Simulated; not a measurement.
**Calcium, simple cubic: HSE06 after PBE**

How do the levels change when part of the exchange is made exact, and what does it cost? Spin polarisation is left out. The cell comes from an earlier PBE relaxation. Exact exchange is dear, so the k-mesh is coarse, and PBE is run on the same mesh for comparison.

Computed with an electronic-structure code (DFT, plane waves (420 eV) with PBE-made PAW files, scalar-relativistic; functionals as named at each step, unless a step says otherwise).

## (1) The starting structure

It takes space group Pm-3m (No. 221, cubic). Conventional cell: a = 3.525 Å, b = 3.525 Å, c = 3.525 Å, α = 90.00°, β = 90.00°, γ = 90.00°. Ca (site symmetry m-3m) is surrounded by 6 Ca at 3.52 Å.

Structure file:

```cif
data_structure
_symmetry_space_group_name_H-M 'P 1'
_symmetry_Int_Tables_number 1
_cell_length_a 3.5250
_cell_length_b 3.5250
_cell_length_c 3.5250
_cell_angle_alpha 90.000
_cell_angle_beta 90.000
_cell_angle_gamma 90.000
_cell_volume 43.80
loop_
_atom_site_label
_atom_site_type_symbol
_atom_site_fract_x
_atom_site_fract_y
_atom_site_fract_z
_atom_site_occupancy
Ca1 Ca 0.00000 0.00000 0.00000 1
```

## (2) PBE on the coarse mesh

The run with PBE.

Contents of input.yaml:

```yaml
crystal:
  lattice:
    - [3.5249838991, 0.0, 0.0]
    - [0.0, 3.5249838991, 0.0]
    - [0.0, 0.0, 3.5249838991]
  atoms:
    - { symbol: Ca, position: [0.0, 0.0, 0.0] }
hamiltonian:
  xc: pbe
  pseudopotentials:
    kind: paw
    paw:
      Ca: "pseudopotentials/Ca.paw"
basis:
  ecutwfc: 420
  fft_grid_basis: typed
kpoints:
  mp_grid: { grid: [5, 5, 5], shift: [0, 0, 0] }
magnetization:
  spin_polarized: false
scf:
  occupations: { method: fermi_dirac, width: 0.1 }
```

Launch:

```sh
dft run input.yaml --threads 4 --pin off --max-ram 8192MiB --backend cpu --events-out ev --progress --plain --runs-dir out
```

What it wrote (excerpt; [...] marks lines left out):

```text
Warning: RAYON_NUM_THREADS=4 ignored (pool sized by the plan → 4); use --threads N
[...]
Pseudopotentials: kind: paw
Pseudopotential: Ca, paw, valence charge 10, recommended cutoff 420 eV (normal), <dir>
Functional definition: PBE
[...]
Crystal: 1 atoms, lattice volume = 43.800 Å³
Basis set: ecut = 420 eV, 847 PW (Γ)
Bands: 9, of which v1, the nominal top of the filled ones, is band 5 counted from 1 (4 counted from 0)
Symmetry: 48 space group operations
Space group: Pm-3m (ITA 221), of the structure as read, at distance tolerance 3.5e-5 Å
k-points: 10 of 125
[...]
SCF iter   1: F=—  HF=-1816.483017 eV  |F-HF|=—  |Δ(HF+E_count)|=         —  Δρ=1.91e-3  dr2=2.49e-3  ethr=1.77e-3  ⟨swp⟩=5.6  Hψ=715  notcnv=0
[...]
SCF iter   7: F=-1816.483386 eV  HF=-1816.483386 eV  |F-HF|=4.61e-9  |Δ(HF+E_count)|=   1.08e-7  Δρ=2.62e-6  dr2=6.34e-9  ethr=1.00e-9  ⟨swp⟩=2.0  Hψ=180  notcnv=0
[...]
SCF converged after 7 iterations
Free energy (F): -1816.483386 eV
[...]
E sigma→0 (E₀):  -1816.465605 eV
Entropy (-TS):   -0.035562 eV (-35.562 meV/atom)
Fermi energy:    4.750464 eV
[...]
```

Wall time 0.19 s (4 threads of Arm Neoverse V1, shared host); peak memory 0.24 GiB.

## (3) HSE06 on the coarse mesh

The run with HSE06.

Changes to input.yaml since step 2:

```diff
@@ -8,3 +8,3 @@
 hamiltonian:
-  xc: pbe
+  xc: hse06
   pseudopotentials:
```

Launch:

```sh
dft run input.yaml --threads 4 --pin off --max-ram 8192MiB --backend cpu --events-out ev --progress --plain --runs-dir out
```

What it wrote (excerpt; [...] marks lines left out):

```text
Warning: RAYON_NUM_THREADS=4 ignored (pool sized by the plan → 4); use --threads N
[...]
[... 2 set-up lines as earlier in the session ...]
Functional definition: HSE06
[...]
Crystal: 1 atoms, lattice volume = 43.800 Å³
Basis set: ecut = 420 eV, 847 PW (Γ)
Bands: 9, of which v1, the nominal top of the filled ones, is band 5 counted from 1 (4 counted from 0)
[... 2 set-up lines as earlier in the session ...]
k-points: 10 of 125
[...]
SCF iter   1: F=—  HF=-1816.483379 eV  |F-HF|=—  |Δ(HF+E_count)|=         —  Δρ=1.92e-3  dr2=2.40e-3  ethr=1.77e-3  ⟨swp⟩=10.6  Hψ=539  notcnv=0
[...]
Frozen-core exchange: fock
[...]
SCF 2 stopped early in 5 iterations: F = -1817.213041 eV  dr2 = 3.47e-6
hybrid outer 1: dexx = +7.612e-3 eV, tail = 1.78e-5 eV
[...]
Frozen-core exchange: fock
[...]
SCF iter   3: F=-1817.212998 eV  HF=-1817.212998 eV  |F-HF|=2.98e-9  |Δ(HF+E_count)|=   1.81e-8  Δρ=8.09e-6  dr2=2.43e-8  ethr=8.98e-10  ⟨swp⟩=2.9  Hψ=179  notcnv=0  defer=2
[...]
hybrid outer 2: dexx = +7.627e-7 eV, tail = 5.33e-8 eV, Δε = 4.01e-3 eV (about 2.98e-4 eV left of the loop's levels)
hybrid SCF converged: 2 outer / 8 inner (+7 warm-up), last move |dexx| = 7.63e-7 eV, tail = 5.33e-8 eV
Stability not checked: this state was not tested for a lower state beside it, because the functional holds exact exchange (a hybrid, or Hartree-Fock), whose exchange loop this test does not read (fock_operator; see scf.lower_state_search)
Free energy (F): -1817.212998 eV
Frozen-core exchange: fock
[...]
E sigma→0 (E₀):  -1817.200720 eV
Entropy (-TS):   -0.024558 eV (-24.558 meV/atom)
Fermi energy:    4.938533 eV
[...]
--- Band table (eV; the first three rows and the last of 10) ---
  k-point 0: bands = ["-41.2893", "-20.6817", "-20.6817", "-20.6817", "0.0492", "6.2116", "6.2116"]
[...]
  guard bands above this table: 2 of the run's 9 bands. The solve was not asked for them (output.publish_guard_bands: true or output.eigenvalues: true publishes all)
```

Run time: 2.5 s. Hardware: 4 threads of Arm Neoverse V1, shared host; peak memory 0.64 GiB.

## (4) The functionals compared

| functional | gap on the mesh | Fermi energy (eV) | SCF cycles | exchange loops | CPU time |
| --- | --- | --- | --- | --- | --- |
| PBE | none (levels filled in part) | 4.750 | 7 | - | 0.41 s |
| HSE06 | none (levels filled in part) | 4.939 | 15 | 2 | 7.7 s |

## (5) Results

| quantity | value |
| --- | --- |
| PBE: gap | none (levels filled in part) |
| HSE06: gap | none (levels filled in part) |
| HSE06: SCF cycles, exchange loops | 15, 2 |
| HSE06: CPU time over that of PBE | 19 |
| HSE06: relative to fcc | +412 meV/atom |

**Reading.** Neither PBE nor HSE06 shows a clean gap on this mesh. HSE06 cost 19 times the CPU time of PBE. The exchange operator of HSE06 was renewed in 2 outer loops. To compare with dense-mesh energies, the change of PBE from this mesh and smearing to its dense run (-1.1 meV/atom, from a run not shown) is added. Under HSE06 it lies 412 meV/atom above fcc (computed apart in the same way); on such meshes a few tens of meV are uncertain for metals. The total energies in the logs cannot be compared from one functional to another.
